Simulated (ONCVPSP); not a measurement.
# An ONCV potential for Te, from input to tests

Task: generate the file, and judge it by its errors in other configurations, its logarithmic derivatives, its ghosts and its cutoff.

The numbers are computed with ONCVPSP 4.0.1 (PBEsol, scalar-relativistic, spin-unpolarised reference atom).

## Step 1: Starting point

Typed settings, in words:

* element: tellurium (Te, Z = 52)
* type: optimised norm-conserving Vanderbilt (ONCV)
* frozen core: [Kr]
* valence charge: 16
* reference configuration: 4d10 5s2 5p4
* partial waves: 5s: rc 1.75 bohr, ncon 3, nbas 7, qcut 2.9 1/bohr, 2 projectors, debl 0.4 Ha; 5p: rc 1.70 bohr, ncon 3, nbas 8, qcut 5.8 1/bohr, 2 projectors, debl 0.7 Ha; 4d: rc 1.30 bohr, ncon 3, nbas 8, qcut 14.4 1/bohr, 2 projectors, debl 3.1 Ha
* local potential: polynomial inside 1.25 bohr (lpopt 5, dvloc0 0 Ha)
* core correction: not asked for

The nodes and maxima of the atom's own shells, from an earlier all-electron run, set the scale for the radii.

All-electron outer shells of the reference configuration (PBEsol, scalar-relativistic, ld1.x):

```json
{"shell": "4s", "level (eV)": "-164.15", "outermost node (bohr)": "0.38", "outermost maximum (bohr)": "0.70"}
{"shell": "4p", "level (eV)": "-114.23", "outermost node (bohr)": "0.38", "outermost maximum (bohr)": "0.74"}
{"shell": "4d", "level (eV)": "-41.59", "outermost node (bohr)": "0.36", "outermost maximum (bohr)": "0.81"}
{"shell": "5s", "level (eV)": "-15.15", "outermost node (bohr)": "0.91", "outermost maximum (bohr)": "1.80"}
{"shell": "5p", "level (eV)": "-5.97", "outermost node (bohr)": "1.00", "outermost maximum (bohr)": "2.17"}
```

## Step 2: Generating the potential

The input, Te.dat:

```
# ATOM AND REFERENCE CONFIGURATION
# atsym  z   nc   nv     iexc    psfile
  Te 52.00    8    3  -116133      upf
#
#   n    l    f
    1    0    2.00
    2    0    2.00
    2    1    6.00
    3    0    2.00
    3    1    6.00
    3    2   10.00
    4    0    2.00
    4    1    6.00
    4    2   10.00
    5    0    2.00
    5    1    4.00
#
# PSEUDOPOTENTIAL AND OPTIMIZATION
# lmax
    2
#
#   l,   rc,      ep,       ncon, nbas, qcut
    0    1.75    0.00    3    7    2.90
    1    1.70    0.00    3    8    5.80
    2    1.30    0.00    3    8   14.40
#
# LOCAL POTENTIAL
# lloc, lpopt,  rc(5),   dvloc0
    4    5    1.25    0.00
#
# VANDERBILT-KLEINMAN-BYLANDER PROJECTORs
# l, nproj, debl
    0    2    0.40
    1    2    0.70
    2    2    3.10
#
# MODEL CORE CHARGE
# icmod, fcfact, rcfact
    0    0.00    0.00
#
# LOG DERIVATIVE ANALYSIS
# epsh1, epsh2, depsh
   -3.00    5.00    0.02
#
# OUTPUT GRID
# rlmax, drl
    6.00    0.01
#
# TEST CONFIGURATIONS
# ncnf
    4
# nvcnf
#   n    l    f
    3
    4    2   10.00
    5    0    2.00
    5    1    3.00
#
    3
    4    2   10.00
    5    0    2.00
    5    1    2.00
#
    3
    4    2   10.00
    5    0    2.00
    5    1    1.00
#
    3
    4    2    9.00
    5    0    2.00
    5    1    4.00
#
```

On the command line:

```sh
$ oncvpsp.x < Te.dat > Te.out
```

What the program wrote to Te.out (without the consistency checks and plot data):

```text
ONCVPSP  (Optimized Norm-Conservinng Vanderbilt PSeudopotential)
scalar-relativistic version 4.0.1

#   n    l    f        energy (Ha)
    1    0    2.00    -1.1617664E+03
    2    0    2.00    -1.7816620E+02
    2    1    6.00    -1.5996305E+02
    3    0    2.00    -3.5446442E+01
    3    1    6.00    -2.9530318E+01
    3    2   10.00    -2.0579464E+01
    4    0    2.00    -6.0322606E+00
    4    1    6.00    -4.1979854E+00
    4    2   10.00    -1.5283290E+00
    5    0    2.00    -5.5683055E-01
    5    1    4.00    -2.1931859E-01

Reference configufation results
  iterations    25
  all-electron total energy (Ha)   -6.79158533D+03

Begin loop to  construct optimized pseudo wave functions
and semi-local pseudopoentials for all angular momenta

WARNING wellstate: negative energy specified for n= 6 l=  0
WARNING scattering state with energy  0.25000000
WARNING will be used for the first projector

   Wellstate for l =  0  n =  6
     eigenvalue =   0.2500
     asymptotic potential =   0.7500
     half-point radius =  5.5198

Calculating optimized projector #   1

 for l=   0

    Fraction of norm inside rc  0.346294
    Optimizing pswf for qcut=   2.89 a_B^-1,  ecut=   4.18 Ha
    Residual kinetic energy error=  1.95D-02 Ha

    Energy error per electron        Cutoff
         Ha          eV             Ha
         0.01000     0.27211        5.52
         0.00100     0.02721       37.23
         0.00010     0.00272       60.04

Calculating optimized projector #   2

 for l=   0

    Fraction of norm inside rc  0.101856
    Optimizing pswf for qcut=   2.89 a_B^-1,  ecut=   4.18 Ha
    Residual kinetic energy error=  1.27D-02 Ha

    Energy error per electron        Cutoff
         Ha          eV             Ha
         0.01000     0.27211        4.45
         0.00100     0.02721       20.61
         0.00010     0.00272       62.38

   Wellstate for l =  1  n =  6
     eigenvalue =   0.4807
     asymptotic potential =   0.9807
     half-point radius =  5.3359

Calculating optimized projector #   1

 for l=   1

    Fraction of norm inside rc  0.146678
    Optimizing pswf for qcut=   5.81 a_B^-1,  ecut=  16.87 Ha
    Residual kinetic energy error=  8.80D-05 Ha

    Energy error per electron        Cutoff
         Ha          eV             Ha
         0.01000     0.27211        2.61
         0.00100     0.02721        7.15
         0.00010     0.00272       16.81
         0.00001     0.00027       89.25

Calculating optimized projector #   2

 for l=   1

    Fraction of norm inside rc  0.094677
    Optimizing pswf for qcut=   5.81 a_B^-1,  ecut=  16.87 Ha
    Residual kinetic energy error=  1.38D-04 Ha

    Energy error per electron        Cutoff
         Ha          eV             Ha
         0.01000     0.27211        6.44
         0.00100     0.02721       10.99
         0.00010     0.00272       19.68
         0.00001     0.00027      112.01

   Wellstate for l =  2  n =  6
     eigenvalue =   1.5717
     asymptotic potential =   2.0717
     half-point radius =  3.8472

Calculating optimized projector #   1

 for l=   2

    Fraction of norm inside rc  0.819634
    Optimizing pswf for qcut=  14.40 a_B^-1,  ecut= 103.71 Ha
    Residual kinetic energy error=  1.47D-09 Ha

    Energy error per electron        Cutoff
         Ha          eV             Ha
         0.01000     0.27211       42.03
         0.00100     0.02721       53.01
         0.00010     0.00272       62.71
         0.00001     0.00027       70.99

Calculating optimized projector #   2

 for l=   2

    Fraction of norm inside rc  0.047975
    Optimizing pswf for qcut=  14.40 a_B^-1,  ecut= 103.71 Ha
    Residual kinetic energy error=  2.33D-10 Ha

    Energy error per electron        Cutoff
         Ha          eV             Ha
         0.01000     0.27211       34.40
         0.00100     0.02721       46.87
         0.00010     0.00272       58.31
         0.00001     0.00027       68.38

Construct Vanderbilt / Kleinmman-Bylander projectors

B matrix Hermiticity error, ll=   0
   1   2    5.1766E-05

  Orthonormal projector coefficients  1.1229E+01  2.7205E+00

B matrix Hermiticity error, ll=   1
   1   2    3.3431E-05

  Orthonormal projector coefficients -9.3971E+00  3.5742E+00

B matrix Hermiticity error, ll=   2
   1   2   -4.4075E-04

  Orthonormal projector coefficients -3.7419E+00 -9.0218E-01

Pseudoatom total energy  -94.352127

Diagnostic tests using Vanderbilt-Kleinman-Bylander pseudopotentials
  1 or more projectors used as specified by nproj input data

   l    rcore       rmatch      e in        delta e   norm test  slope test

   0   1.7533863   1.8066229  -0.5568305   0.0001013   1.0000614   1.0088425
   0   1.7533863   1.8066229   0.2500000   0.0004288   1.0001080   1.0001080

   1   1.7017185   1.7533863  -0.2193186  -0.0000529   0.9999336   1.0003808
run_diag: lschvkbbe ERROR   2   2   1  60  4.80681408E-01  4.39547252E-01
   1   1.7017185   1.7533863   0.4806814  -0.0411342   0.0076941   0.0111486

   2   1.3001055   1.3395795  -1.5283290  -0.0000375   1.0002105   1.0002270
   2   1.3001055   1.3395795   1.5716710   0.0000202   1.0004466   1.0004466

 Testing for bound ghosts
   n   l    E NL Schr. Eq   E Basis Diag.   E Cutoff

       0                       -2.416795     60.65  WARNING - GHOST(-)
   1   0       -0.556729       -0.553632     60.65

       1                       -3.940936    103.46  WARNING - GHOST(-)
   2   1       -0.219372       -0.195588    103.46

   3   2       -1.528366       -1.528191    204.32

 Testing for highly-localized positive-energy ghosts
       l    <radius>/rc     E Basis Diag.   E Cutoff

Test configuration 0

   n   l     f        eae           eps        diff
   1   0  2.0000-1161.76642909
   2   0  2.0000 -178.16619821
   2   1  6.0000 -159.96304840
   3   0  2.0000  -35.44644154
   3   1  6.0000  -29.53031776
   3   2 10.0000  -20.57946403
   4   0  2.0000   -6.03226061
   4   1  6.0000   -4.19798541
   4   2 10.0000   -1.52832897   -1.52836646   -3.75D-05
   5   0  2.0000   -0.55683055   -0.55672929    1.01D-04
   5   1  4.0000   -0.21931859   -0.21937151   -5.29D-05

    Total energies and differences
      AE_ref= -6.79158533D+03  AE_tst= -6.79158533D+03  dif=  0.00D+00
      PS_ref= -9.43521273D+01  PS_tst= -9.43521273D+01  dif= -1.42D-14
      PSP excitation error=  1.42D-14

Test configuration 1

   n   l     f        eae           eps        diff
   1   0  2.0000-1162.10345544
   2   0  2.0000 -178.50159570
   2   1  6.0000 -160.29864347
   3   0  2.0000  -35.78112961
   3   1  6.0000  -29.86502261
   3   2 10.0000  -20.91416121
   4   0  2.0000   -6.36556080
   4   1  6.0000   -4.53111289
   4   2 10.0000   -1.86043417   -1.85893725    1.50D-03
   5   0  2.0000   -0.86388024   -0.86377804    1.02D-04
   5   1  3.0000   -0.50409765   -0.50423084   -1.33D-04

    Total energies and differences
      AE_ref= -6.79158533D+03  AE_tst= -6.79122691D+03  dif=  3.58D-01
      PS_ref= -9.43521273D+01  PS_tst= -9.39935186D+01  dif=  3.59D-01
      PSP excitation error= -1.84D-04

Test configuration 2

   n   l     f        eae           eps        diff
   1   0  2.0000-1162.49272578
   2   0  2.0000 -178.88773665
   2   1  6.0000 -160.68514800
   3   0  2.0000  -36.16585717
   3   1  6.0000  -30.24977975
   3   2 10.0000  -21.29891717
   4   0  2.0000   -6.74737322
   4   1  6.0000   -4.91252583
   4   2 10.0000   -2.23979737   -2.23551855    4.28D-03
   5   0  2.0000   -1.20542703   -1.20528071    1.46D-04
   5   1  2.0000   -0.82163710   -0.82185185   -2.15D-04

    Total energies and differences
      AE_ref= -6.79158533D+03  AE_tst= -6.79056655D+03  dif=  1.02D+00
      PS_ref= -9.43521273D+01  PS_tst= -9.33328101D+01  dif=  1.02D+00
      PSP excitation error= -5.35D-04

Test configuration 3

   n   l     f        eae           eps        diff
   1   0  2.0000-1162.92594239
   2   0  2.0000 -179.31613391
   2   1  6.0000 -161.11409459
   3   0  2.0000  -36.59202126
   3   1  6.0000  -30.67598767
   3   2 10.0000  -21.72513572
   4   0  2.0000   -7.16884052
   4   1  6.0000   -5.33331845
   4   2 10.0000   -2.65736727   -2.64873816    8.63D-03
   5   0  2.0000   -1.57266683   -1.57228725    3.80D-04
   5   1  1.0000   -1.16369670   -1.16385370   -1.57D-04

    Total energies and differences
      AE_ref= -6.79158533D+03  AE_tst= -6.78957591D+03  dif=  2.01D+00
      PS_ref= -9.43521273D+01  PS_tst= -9.23417036D+01  dif=  2.01D+00
      PSP excitation error= -1.01D-03

Test configuration 4

   n   l     f        eae           eps        diff
   1   0  2.0000-1162.43775436
   2   0  2.0000 -178.85534037
   2   1  6.0000 -160.65136486
   3   0  2.0000  -36.11764672
   3   1  6.0000  -30.20158979
   3   2 10.0000  -21.25419705
   4   0  2.0000   -6.64883379
   4   1  6.0000   -4.80230196
   4   2  9.0000   -2.10129720   -2.12277256   -2.15D-02
   5   0  2.0000   -0.94438753   -0.94614804   -1.76D-03
   5   1  4.0000   -0.55760991   -0.55536200    2.25D-03

    Total energies and differences
      AE_ref= -6.79158533D+03  AE_tst= -6.78977747D+03  dif=  1.81D+00
      PS_ref= -9.43521273D+01  PS_tst= -9.25332807D+01  dif=  1.82D+00
      PSP excitation error= -1.10D-02
```

Wall time 3.8 s (1 thread, shared host).

The projector energies used in the s channel were -0.557, 0.250 Ha; the program set a typed value aside.

Partial waves on a coarse radial grid (AE all-electron, PS pseudo):

```csv
r (bohr),5p AE,5p PS
0.088,-0.0983,0.0020
0.175,0.1436,0.0078
0.262,0.1865,0.0171
0.350,0.0456,0.0299
0.438,-0.1309,0.0463
0.525,-0.2565,0.0662
0.612,-0.3104,0.0899
0.700,-0.2982,0.1177
0.788,-0.2378,0.1493
0.875,-0.1488,0.1841
0.962,-0.0455,0.2226
1.050,0.0627,0.2654
1.138,0.1673,0.3116
1.225,0.2630,0.3594
1.312,0.3487,0.4076
1.400,0.4243,0.4554
1.487,0.4878,0.5008
1.575,0.5414,0.5445
1.662,0.5842,0.5844
1.750,0.6184,0.6185
1.838,0.6442,0.6443
1.925,0.6624,0.6624
2.012,0.6742,0.6742
2.100,0.6803,0.6803
2.188,0.6816,0.6815
2.275,0.6786,0.6786
```

## Step 3: Transferability, from the output's test configurations

The tests as a table, with energies relative to 4d10 5s2 5p4.

| valence configuration | charge | ΔE all-electron (eV) | error AE − PS (meV) |
| --- | --- | --- | --- |
| 4d10 5s2 5p3 | +1 | 9.753 | -5.0 |
| 4d10 5s2 5p2 | +2 | 27.722 | -15 |
| 4d10 5s2 5p1 | +3 | 54.679 | -27 |
| 4d9 5s2 5p4 | +1 | 49.194 | -299 |

## Step 4: Scattering by logarithmic derivatives

Taken from the files of the generation run. The phase is arctan(r·R′/R) of the radial function R, unwrapped, with energies in Ha. A pole is an energy at which the radial function vanishes at the test radius. The pseudo phase is shifted by a multiple of π to meet the all-electron one at the reference energy. Levels narrower than the energy grid can be missing from the poles. Where the grid stepped over a known ghost or core level, its pole and its step of π were put in at the level's energy. The last column is the largest difference on the grid between −0.5 and +0.5 Ha.

| channel | radius (bohr) | reference (Ha) | poles AE | poles PS | window around the reference with phases within 0.05 rad (Ha) | largest difference near zero (rad) |
| --- | --- | --- | --- | --- | --- | --- |
| s | 1.77 | -0.56 | 2.44 | -2.42, 2.42 | -2.4 to 4.4 | 0.000 |
| p | 1.72 | -0.22 | 4.06 | 3.85 | below 4.7 | 0.001 |
| d | 1.32 | -1.53 | -0.21 | -0.21 | the whole range | 0.000 |

Phases (rad) along the scan:

| E (Ha) | p AE | p PS | d AE | d PS |
| --- | --- | --- | --- | --- |
| -2.98 | 1.281 | 1.286 | 0.426 | 0.426 |
| -2.54 | 1.226 | 1.228 | -0.164 | -0.164 |
| -2.10 | 1.160 | 1.160 | -0.785 | -0.785 |
| -1.66 | 1.067 | 1.067 | -1.151 | -1.151 |
| -1.22 | 0.922 | 0.922 | -1.348 | -1.348 |
| -0.78 | 0.671 | 0.671 | -1.468 | -1.468 |
| -0.34 | 0.212 | 0.212 | -1.550 | -1.550 |
| 0.10 | -0.410 | -0.411 | -1.614 | -1.614 |
| 0.54 | -0.872 | -0.872 | -1.668 | -1.668 |
| 0.98 | -1.125 | -1.125 | -1.718 | -1.718 |
| 1.42 | -1.270 | -1.270 | -1.769 | -1.769 |
| 1.86 | -1.361 | -1.362 | -1.823 | -1.823 |
| 2.30 | -1.425 | -1.426 | -1.887 | -1.887 |
| 2.74 | -1.472 | -1.475 | -1.966 | -1.966 |
| 3.18 | -1.510 | -1.516 | -2.072 | -2.072 |
| 3.62 | -1.542 | -1.552 | -2.226 | -2.225 |
| 4.06 | -1.571 | -1.589 | -2.463 | -2.462 |
| 4.50 | -1.598 | -1.633 | -2.829 | -2.828 |
| 4.94 | -1.624 | -1.702 | -3.300 | -3.299 |

## Step 5: Plane-wave cutoff and ghosts

Read off the output, the cutoffs (Ha) at which the residual kinetic energy of the hardest occupied pseudo-wave falls to 1 and 0.1 mHa per electron: 53 Ha and 63 Ha.

The program's own ghost test: GHOST(-) flagged for s at -65.8 eV, p at -107.2 eV; no localised positive-energy state flagged.

Cutoff (Ha) at which the first wave of each channel reaches a given error (Ha per electron):

```csv
error,s,p,d
1.0e-02,5.5,2.6,42.0
3.2e-03,18.1,5.4,47.5
1.0e-03,37.2,7.2,53.0
3.2e-04,43.6,12.7,57.9
1.0e-04,60.0,16.8,62.7
3.2e-05,82.4,63.8,66.8
```

## Step 6: Outcome

```
                                                quantity                            value
  cutoffs for 1 and 0.1 mHa per electron, occupied waves                  53 Ha and 63 Ha
                                            bound ghosts  s at -65.76 eV, p at -107.24 eV
                                          GHOST(+) flags               none at low energy
                            largest test error (AE − PS)        -299 meV, for 4d9 5s2 5p4
largest phase difference near zero energy, channels read                        0.001 rad
                 projector energies reset by the program              s: -0.557, 0.250 Ha
```

What this shows: It has a bound ghost (s, p), a state that the atom doesn't have, and that rules the file out. The worst unpolarised test, 4d9 5s2 5p4, is off by 299 meV on 49.2 eV; by total energies transferability rates as poor. That test lies far up in energy; among those under 40 eV, nearer to bonding, the largest error is 15 meV. It counts as hard, with 53 Ha needed at the looser tolerance. At the looser tolerance the 4d wave is the slowest; 5s needs 37 Ha. Near zero energy the phases of the channels with partial waves agree within 0.001 rad. The pseudo curves have a pole with no partner nearby in the atom's: s at -2.42 Ha.
